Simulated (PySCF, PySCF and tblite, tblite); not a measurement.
**C5H10N2: a path driven as rotation about a bond, and NMR exchange**

How fast is rotation about a bond in C5H10N2 (`[H]/N=C(C)\C=C(\C)N`), and when do the exchanging lines merge?

Programs: PySCF 2.14.0 with density-fitted response routines of our own, and tblite 0.8.0. All values are computed, except where a source is named. Atoms count from 0 throughout.

### Step 1. The molecule as given

17 atoms, charge 0, multiplicity 1; geometry from: force field or distance geometry start.

Bonds of the start (Å): C0–C1 1.49, C0–H7 1.10, C0–H8 1.09, C0–H9 1.10, C1–C3 1.49, C1–N2 1.30, C3–C4 1.36, C3–H11 1.08, C4–C5 1.51, C4–N6 1.37, C5–H12 1.10, C5–H13 1.10, C5–H14 1.09, N2–H10 1.02, N6–H15 1.02, N6–H16 1.02.

### Step 2. GFN2-xTB relaxation, start minimum

What the job is given:

```
{"job": {"xc": "GFN2-xTB", "basis": "xTB", "kind": "relax"}, "charge": 0, "multiplicity": 1}
C     -2.032300     1.267300    -1.139000
C     -1.401700     0.243500    -0.260200
N     -2.064600    -0.247800     0.744400
C     -0.014400    -0.183500    -0.592600
C      0.918100    -0.440000     0.360800
C      2.294500    -0.881600    -0.072100
N      0.719700    -0.315400     1.713100
H     -2.418300     2.094500    -0.519100
H     -1.321300     1.672400    -1.858100
H     -2.876800     0.809000    -1.675000
H     -1.503800    -0.959400     1.217000
H      0.203000    -0.281400    -1.640900
H      2.531500    -1.852900     0.383400
H      3.053400    -0.156600     0.262100
H      2.388300    -0.970000    -1.154400
H      1.562800    -0.102300     2.252500
H     -0.045000     0.316200     1.968100
```

Started as:

```bash
$ OMP_NUM_THREADS=1 python ens_run.py task.json out
```

This one command runs the whole study; its stages follow in the order run.

Standard output:

```text
step      E/eV     max force
  0    -587.67379    1.813
  1    -587.73682    1.300
  2    -587.75714    0.496
  3    -587.76664    0.259
  4    -587.77498    0.259
  5    -587.77926    0.238
  6    -587.78490    0.213
  7    -587.78898    0.142
  8    -587.79099    0.102
  9    -587.79239    0.093
 10    -587.79416    0.135
 11    -587.79596    0.119
 12    -587.79742    0.106
 13    -587.79835    0.067
 14    -587.79903    0.077
 15    -587.79964    0.064
 16    -587.80021    0.069
 17    -587.80072    0.052
 18    -587.80126    0.076
 19    -587.80199    0.082
 20    -587.80294    0.076
 21    -587.80396    0.072
 22    -587.80489    0.072
 23    -587.80573    0.086
 24    -587.80667    0.091
 25    -587.80782    0.081
 26    -587.80905    0.073
 27    -587.81029    0.090
 28    -587.81165    0.112
 29    -587.81328    0.130
 30    -587.81501    0.112
 31    -587.81635    0.067
 32    -587.81722    0.061
 33    -587.81795    0.059
 34    -587.81883    0.082
 35    -587.81973    0.079
 36    -587.82040    0.052
 37    -587.82079    0.041
 38    -587.82109    0.043
 39    -587.82144    0.043
 40    -587.82188    0.045
 41    -587.82240    0.054
 42    -587.82296    0.059
 43    -587.82352    0.056
 44    -587.82403    0.064
 45    -587.82450    0.055
 46    -587.82494    0.051
 47    -587.82540    0.056
 48    -587.82594    0.053
 49    -587.82658    0.068
 50    -587.82724    0.062
 51    -587.82803    0.097
 52    -587.82886    0.070
 53    -587.82981    0.095
 54    -587.83055    0.083
 55    -587.83135    0.075
 56    -587.83223    0.096
 57    -587.83343    0.094
 58    -587.83470    0.097
 59    -587.83622    0.128
 60    -587.83698    0.112
 61    -587.83857    0.087
 62    -587.84069    0.086
 63    -587.84211    0.088
 64    -587.84369    0.091
 65    -587.84486    0.085
 66    -587.84624    0.081
 67    -587.84642    0.171
 68    -587.84789    0.110
 69    -587.84860    0.087
 70    -587.84979    0.073
 71    -587.85057    0.090
 72    -587.85136    0.060
 73    -587.85196    0.049
 74    -587.85242    0.053
 75    -587.85281    0.058
 76    -587.85316    0.056
 77    -587.85352    0.072
 78    -587.85399    0.054
 79    -587.85456    0.051
 80    -587.85494    0.043
 81    -587.85525    0.043
 82    -587.85561    0.053
 83    -587.85604    0.040
 84    -587.85639    0.042
 85    -587.85660    0.033
 86    -587.85674    0.027
 87    -587.85691    0.030
 88    -587.85715    0.034
 89    -587.85739    0.032
 90    -587.85756    0.032
 91    -587.85769    0.028
 92    -587.85782    0.030
 93    -587.85802    0.031
 94    -587.85820    0.028
 95    -587.85834    0.023
 96    -587.85844    0.019
 97    -587.85852    0.020
 98    -587.85858    0.017
 99    -587.85863    0.015
100    -587.85868    0.016
101    -587.85875    0.020
102    -587.85882    0.023
103    -587.85888    0.017
104    -587.85892    0.014
105    -587.85894    0.012
106    -587.85896    0.009
107    -587.85898    0.010
108    -587.85899    0.011
109    -587.85900    0.010
110    -587.85902    0.009
111    -587.85903    0.010
112    -587.85904    0.007
113    -587.85905    0.008
114    -587.85906    0.005
115    -587.85906    0.005
116    -587.85907    0.005
117    -587.85907    0.004
118    -587.85907    0.004
119    -587.85907    0.004
120    -587.85908    0.004
121    -587.85908    0.003
122    -587.85908    0.003
```

The energy fell by 0.185 eV, and the atoms moved 0.37 Å (root mean square).

### Step 3. Relaxed scan, rotation

What the job is given:

```
{"job": {"xc": "GFN2-xTB", "basis": "xTB", "coordinate": [["t", [3, 4, 6, 15], 0.25], ["t", [3, 4, 6, 16], 0.25], ["t", [5, 4, 6, 15], 0.25], ["t", [5, 4, 6, 16], 0.25]], "kind": "drive"}, "charge": 0, "multiplicity": 1}
C     -2.045468     1.211968    -1.207901
C     -1.390637     0.333505    -0.178675
N     -2.065086     0.067638     0.865937
C     -0.052787    -0.126255    -0.520112
C      0.933724    -0.441627     0.343656
C      2.275819    -0.915667    -0.130690
N      0.809796    -0.380283     1.712960
H     -3.010042     1.546580    -0.838750
H     -1.416409     2.073067    -1.427393
H     -2.188716     0.652255    -2.130684
H     -1.628150    -0.595583     1.501807
H      0.169391    -0.175817    -1.575799
H      2.521590    -1.864156     0.345373
H      3.049275    -0.194037     0.135393
H      2.283440    -1.051727    -1.207491
H      1.671720    -0.341327     2.233207
H      0.075542     0.213495     2.069253
```

Standard output:

```text
point  coordinate     E/eV
  0     14.000     -587.82728
  1     28.600     -587.74767
  2     43.400     -587.62785
  3     58.600     -587.50572
  4     74.000     -587.41209
  5     89.600     -587.38798
  6    105.200     -587.43394
  7    120.500     -587.54300
  8    135.500     -587.65268
  9    150.200     -587.74554
 10    164.900     -587.79966
 11    179.500     -587.85690
```

The highest point is number 5, 10.1 kcal/mol above the first.

### Step 4. Nudged elastic band, leg 1

Changed since step 3:

```diff
@@ -1,2 +1,2 @@
-{"job": {"xc": "GFN2-xTB", "basis": "xTB", "coordinate": [["t", [3, 4, 6, 15], 0.25], ["t", [3, 4, 6, 16], 0.25], ["t", [5, 4, 6, 15], 0.25], ["t", [5, 4, 6, 16], 0.25]], "kind": "drive"}, "charge": 0, "multiplicity": 1}
+{"job": {"xc": "GFN2-xTB", "basis": "xTB", "kind": "neb"}, "charge": 0, "multiplicity": 1}
 C     -2.045468     1.211968    -1.207901
```

Standard output:

```text
image   E - E0 / eV
  0       0.0000
  1       0.1104
  2       0.3878
  3       0.4715
  4       0.2120
  5       0.0602
  6       0.0000
```

The highest point is number 3, 10.9 kcal/mol above the first.

### Step 5. Saddle search, leg 1

What the job is given:

```
{"job": {"xc": "GFN2-xTB", "basis": "xTB", "kind": "saddle"}, "charge": 0, "multiplicity": 1}
C     -1.955191     1.282000    -1.146024
C     -1.361415     0.333109    -0.146887
N     -2.044553     0.065363     0.883075
C     -0.040289    -0.200118    -0.510246
C      0.980641    -0.455760     0.314957
C      2.289820    -0.993889    -0.174278
N      0.991659    -0.219384     1.725883
H     -2.904222     1.655071    -0.773206
H     -1.275635     2.114364    -1.322083
H     -2.114933     0.769008    -2.092854
H     -1.630777    -0.613373     1.519315
H      0.106068    -0.361048    -1.569842
H      2.476500    -1.959154     0.294018
H      3.094381    -0.327188     0.130150
H      2.299681    -1.109469    -1.253931
H      0.828124     0.762849     1.925467
H      0.260140    -0.742382     2.196486
```

Standard output:

```text
step      E/eV     max force
  0    -587.38754   0.0519
  1    -587.38954   0.0739
  2    -587.39106   0.0921
  3    -587.39326   0.0728
  4    -587.39530   0.1296
  5    -587.39453   0.0263
  6    -587.39589   0.0134
  7    -587.39790   0.0357
  8    -587.39670   0.0083
  9    -587.39789   0.0134
 10    -587.39915   0.0161
 11    -587.40048   0.0116
 12    -587.40238   0.0234
 13    -587.40431   0.0272
 14    -587.40618   0.0266
 15    -587.40839   0.0425
 16    -587.41017   0.0247
 17    -587.41073   0.0468
 18    -587.41091   0.0163
 19    -587.41096   0.0068
 20    -587.41099   0.0208
 21    -587.41102   0.0000
lowest wavenumbers (cm-1): -333.2 58.7 116.0 147.5 173.7 202.0
```

Point group Cs; 1 imaginary mode, 333i cm⁻¹, carried by H16, H15. It was not shown to link both ends.

### Step 6. Saddle search, leg 1

What the job is given:

```
{"job": {"xc": "GFN2-xTB", "basis": "xTB", "kind": "saddle"}, "charge": 0, "multiplicity": 1}
C     -1.951129     1.288743    -1.145745
C     -1.356350     0.340484    -0.146241
N     -2.033851     0.087162     0.892227
C     -0.043025    -0.207177    -0.515985
C      0.976524    -0.466815     0.309373
C      2.289603    -1.001542    -0.172298
N      0.983543    -0.229692     1.720500
H     -2.902129     1.659717    -0.774643
H     -1.272662     2.122831    -1.319746
H     -2.108770     0.776995    -2.093750
H     -1.622617    -0.591041     1.529906
H      0.098887    -0.366661    -1.576398
H      2.478661    -1.964334     0.299718
H      3.088360    -0.329935     0.137169
H      2.308207    -1.119361    -1.251360
H      0.814134     0.752771     1.914584
H      0.252615    -0.752145     2.192688
```

Standard output:

```text
step      E/eV     max force
  0    -587.38798   0.0425
  1    -587.38958   0.0825
  2    -587.38828   0.0207
  3    -587.38950   0.0280
  4    -587.39063   0.0304
  5    -587.39171   0.0262
  6    -587.39332   0.0207
  7    -587.39537   0.0610
  8    -587.39422   0.0093
  9    -587.39552   0.0192
 10    -587.39694   0.0235
 11    -587.39852   0.0148
 12    -587.40080   0.0358
 13    -587.39945   0.0093
 14    -587.40078   0.0148
 15    -587.40215   0.0166
 16    -587.40355   0.0119
 17    -587.40544   0.0235
 18    -587.40722   0.0261
 19    -587.40876   0.0251
 20    -587.41018   0.0417
 21    -587.41091   0.0198
 22    -587.41099   0.0117
 23    -587.41102   0.0058
 24    -587.41102   0.0032
lowest wavenumbers (cm-1): -333.4 58.7 118.4 147.4 173.7 202.1
```

Point group Cs; 1 imaginary mode, 333i cm⁻¹, carried by H16, H15. It was not shown to link both ends.

### Step 7. Saddle search, other pyramid

What the job is given:

```
{"job": {"xc": "GFN2-xTB", "basis": "xTB", "kind": "saddle"}, "charge": 0, "multiplicity": 1}
C     -2.070005     1.078328    -1.276890
C     -1.282368     0.559800    -0.107955
N     -1.844311     0.617607     1.026434
C      0.046927     0.053207    -0.459257
C      0.986143    -0.471255     0.340840
C      2.303792    -0.944621    -0.189707
N      0.889197    -0.654572     1.753697
H     -3.037246     1.433143    -0.934820
H     -1.531616     1.894524    -1.755892
H     -2.211600     0.286725    -2.010925
H     -1.308759     0.266107     1.814570
H      0.281632     0.121272    -1.513343
H      2.430251    -1.998636     0.052032
H      3.106477    -0.402212     0.307135
H      2.381435    -0.805932    -1.263710
H      0.981961    -1.635215     2.001633
H      1.615682    -0.136968     2.239539
```

Standard output:

```text
step      E/eV     max force
  0    -587.40977   0.9060
  1    -587.47869   0.2926
  2    -587.49087   0.1136
  3    -587.49216   0.0279
  4    -587.49222   0.0049
  5    -587.49222   0.0022
lowest wavenumbers (cm-1): -307.5 66.6 113.9 146.6 171.4 202.1
```

Point group Cs; 1 imaginary mode, 308i cm⁻¹, carried by H16, H15. It was not shown to link both ends.

### Step 8. Shieldings, start: B3LYP/pcSseg-1

What the job is given:

```
{"job": {"kind": "nmr", "xc": "B3LYP", "basis": "pcSseg-1", "pop": false}, "charge": 0, "multiplicity": 1}
C     -2.045468     1.211968    -1.207901
C     -1.390637     0.333505    -0.178675
N     -2.065086     0.067638     0.865937
C     -0.052787    -0.126255    -0.520112
C      0.933724    -0.441627     0.343656
C      2.275819    -0.915667    -0.130690
N      0.809796    -0.380283     1.712960
H     -3.010042     1.546580    -0.838750
H     -1.416409     2.073067    -1.427393
H     -2.188716     0.652255    -2.130684
H     -1.628150    -0.595583     1.501807
H      0.169391    -0.175817    -1.575799
H      2.521590    -1.864156     0.345373
H      3.049275    -0.194037     0.135393
H      2.283440    -1.051727    -1.207491
H      1.671720    -0.341327     2.233207
H      0.075542     0.213495     2.069253
```

Standard output:

```text
coarse grid: 13760 points
cycle   1  E = -305.8607673471  dE =  8.656e-01  |g| = 6.222e-01  |ddm| = 3.705e+00
cycle   2  E = -305.7687439401  dE =  9.202e-02  |g| = 8.864e-01  |ddm| = 1.806e+00
cycle   3  E = -305.9488695416  dE = -1.801e-01  |g| = 1.963e-01  |ddm| = 1.218e+00
cycle   4  E = -305.9578572756  dE = -8.988e-03  |g| = 3.697e-02  |ddm| = 2.130e-01
cycle   5  E = -305.9581362555  dE = -2.790e-04  |g| = 1.305e-02  |ddm| = 5.272e-02
cycle   6  E = -305.9581707217  dE = -3.447e-05  |g| = 5.095e-03  |ddm| = 1.487e-02
cycle   7  E = -305.9581766922  dE = -5.970e-06  |g| = 1.375e-03  |ddm| = 5.183e-03
final grid: 131744 points
cycle   8  E = -306.0093176967  dE = -3.948e-05  |g| = 7.446e-03  |ddm| = 3.430e-02
cycle   9  E = -306.0093086507  dE =  9.046e-06  |g| = 9.910e-03  |ddm| = 1.409e-02
cycle  10  E = -306.0093297633  dE = -2.111e-05  |g| = 1.749e-03  |ddm| = 8.294e-03
cycle  11  E = -306.0093305336  dE = -7.702e-07  |g| = 2.328e-04  |ddm| = 1.896e-03
cycle  12  E = -306.0093305424  dE = -8.852e-09  |g| = 1.465e-04  |ddm| = 3.321e-04
cycle  13  E = -306.0093305469  dE = -4.414e-09  |g| = 2.878e-05  |ddm| = 1.339e-04
cycle  14  E = -306.0093305470  dE = -1.211e-10  |g| = 1.478e-05  |ddm| = 3.873e-05
converged SCF energy = -306.0093305470

GIAO shielding tensors (ppm)
atom      isotropic    diamagn.    paramagn.     s11        s22        s33       span
  0 C      149.017     248.818     -99.801    121.860    141.510    183.680     61.821
  1 C        2.697     251.654    -248.957   -104.887    -11.016    123.994    228.881
  2 N      -64.469     327.169    -391.639   -323.888    -90.324    220.804    544.692
  3 C       79.732     259.778    -180.047     -3.772    114.132    128.835    132.607
  4 C       28.550     255.248    -226.699    -71.940     19.305    138.285    210.226
  5 C      156.667     246.948     -90.281    132.671    150.879    186.450     53.779
  6 N      173.752     322.238    -148.485    102.559    174.401    244.297    141.738
  7 H       29.799      28.650       1.149     26.544     28.365     34.487      7.943
  8 H       29.788      30.331      -0.543     26.702     29.359     33.303      6.602
  9 H       29.648      29.290       0.359     26.579     28.903     33.464      6.884
 10 H       22.611      37.963     -15.352     14.656     24.128     29.049     14.393
 11 H       27.104      36.393      -9.289     23.996     25.426     31.888      7.892
 12 H       29.778      28.741       1.037     26.209     28.106     35.020      8.811
 13 H       29.916      29.247       0.670     26.710     27.757     35.282      8.572
 14 H       30.155      30.503      -0.348     26.097     29.399     34.969      8.872
 15 H       28.770      32.647      -3.877     22.975     27.472     35.863     12.888
 16 H       27.467      36.142      -8.675     20.656     28.240     33.505     12.849
```

Wall time 21 s (1 thread of Arm Neoverse V2, shared host); peak memory 0.77 GiB.

This run: HOMO -5.92 eV, LUMO -0.53 eV; dipole 3.91 D.

### Step 9. Shieldings, saddle of leg 1: B3LYP/pcSseg-1

What the job is given:

```
{"job": {"kind": "nmr", "xc": "B3LYP", "basis": "pcSseg-1", "pop": false}, "charge": 0, "multiplicity": 1}
C     -2.070005     1.078328    -1.276890
C     -1.282368     0.559800    -0.107955
N     -1.844311     0.617607     1.026434
C      0.046927     0.053207    -0.459257
C      0.986143    -0.471255     0.340840
C      2.303792    -0.944621    -0.189707
N      0.889197    -0.654572     1.753697
H     -3.037246     1.433143    -0.934820
H     -1.531616     1.894524    -1.755892
H     -2.211600     0.286725    -2.010925
H     -1.308759     0.266107     1.814570
H      0.281632     0.121272    -1.513343
H      2.430251    -1.998636     0.052032
H      3.106477    -0.402212     0.307135
H      2.381435    -0.805932    -1.263710
H      0.746888     0.232384     2.227823
H      0.113164    -1.265869     1.989967
```

Standard output:

```text
coarse grid: 13760 points
cycle   1  E = -305.8427211286  dE =  8.252e-01  |g| = 6.343e-01  |ddm| = 3.702e+00
cycle   2  E = -305.7487830908  dE =  9.394e-02  |g| = 9.099e-01  |ddm| = 1.646e+00
cycle   3  E = -305.9299266558  dE = -1.811e-01  |g| = 2.043e-01  |ddm| = 1.083e+00
cycle   4  E = -305.9396686308  dE = -9.742e-03  |g| = 4.251e-02  |ddm| = 2.270e-01
cycle   5  E = -305.9400473366  dE = -3.787e-04  |g| = 1.290e-02  |ddm| = 5.169e-02
cycle   6  E = -305.9400789167  dE = -3.158e-05  |g| = 4.049e-03  |ddm| = 1.351e-02
cycle   7  E = -305.9400821920  dE = -3.275e-06  |g| = 1.363e-03  |ddm| = 4.195e-03
final grid: 131744 points
cycle   8  E = -305.9912808746  dE = -3.671e-05  |g| = 7.234e-03  |ddm| = 3.370e-02
cycle   9  E = -305.9912694659  dE =  1.141e-05  |g| = 1.005e-02  |ddm| = 1.464e-02
cycle  10  E = -305.9912925592  dE = -2.309e-05  |g| = 1.981e-03  |ddm| = 8.975e-03
cycle  11  E = -305.9912935589  dE = -9.997e-07  |g| = 1.809e-04  |ddm| = 1.916e-03
cycle  12  E = -305.9912935642  dE = -5.339e-09  |g| = 1.109e-04  |ddm| = 2.496e-04
cycle  13  E = -305.9912935666  dE = -2.401e-09  |g| = 3.290e-05  |ddm| = 1.133e-04
cycle  14  E = -305.9912935668  dE = -1.933e-10  |g| = 1.321e-05  |ddm| = 3.818e-05
converged SCF energy = -305.9912935668

GIAO shielding tensors (ppm)
atom      isotropic    diamagn.    paramagn.     s11        s22        s33       span
  0 C      147.579     249.323    -101.745    118.356    141.367    183.014     64.658
  1 C        5.461     252.033    -246.572   -100.241     -6.014    122.638    222.879
  2 N      -79.194     326.992    -406.186   -369.719    -90.760    222.898    592.617
  3 C       57.582     260.514    -202.932    -52.273     94.894    130.124    182.397
  4 C       15.682     253.984    -238.302    -89.229     18.998    117.276    206.505
  5 C      147.458     245.969     -98.511    123.873    137.481    181.021     57.148
  6 N      210.438     320.533    -110.095    159.301    218.015    253.999     94.699
  7 H       29.787      28.692       1.095     26.573     28.338     34.450      7.877
  8 H       29.658      29.861      -0.203     26.707     29.066     33.201      6.494
  9 H       29.658      29.862      -0.204     26.707     29.066     33.201      6.494
 10 H       21.496      39.007     -17.510     13.430     22.911     28.148     14.717
 11 H       25.922      36.627     -10.705     22.682     23.044     32.041      9.359
 12 H       29.531      28.670       0.861     26.621     27.883     34.089      7.468
 13 H       29.532      28.670       0.862     26.619     27.888     34.089      7.470
 14 H       30.115      30.683      -0.569     26.082     29.470     34.792      8.710
 15 H       30.081      34.407      -4.326     25.321     26.815     38.107     12.786
 16 H       30.082      34.406      -4.325     25.322     26.816     38.108     12.785
```

It took 21 s on 1 thread of Arm Neoverse V2, shared host; peak memory 0.78 GiB.

This run: HOMO -6.72 eV, LUMO -1.25 eV; dipole 1.86 D.

(Continued in part 2 of 2.)
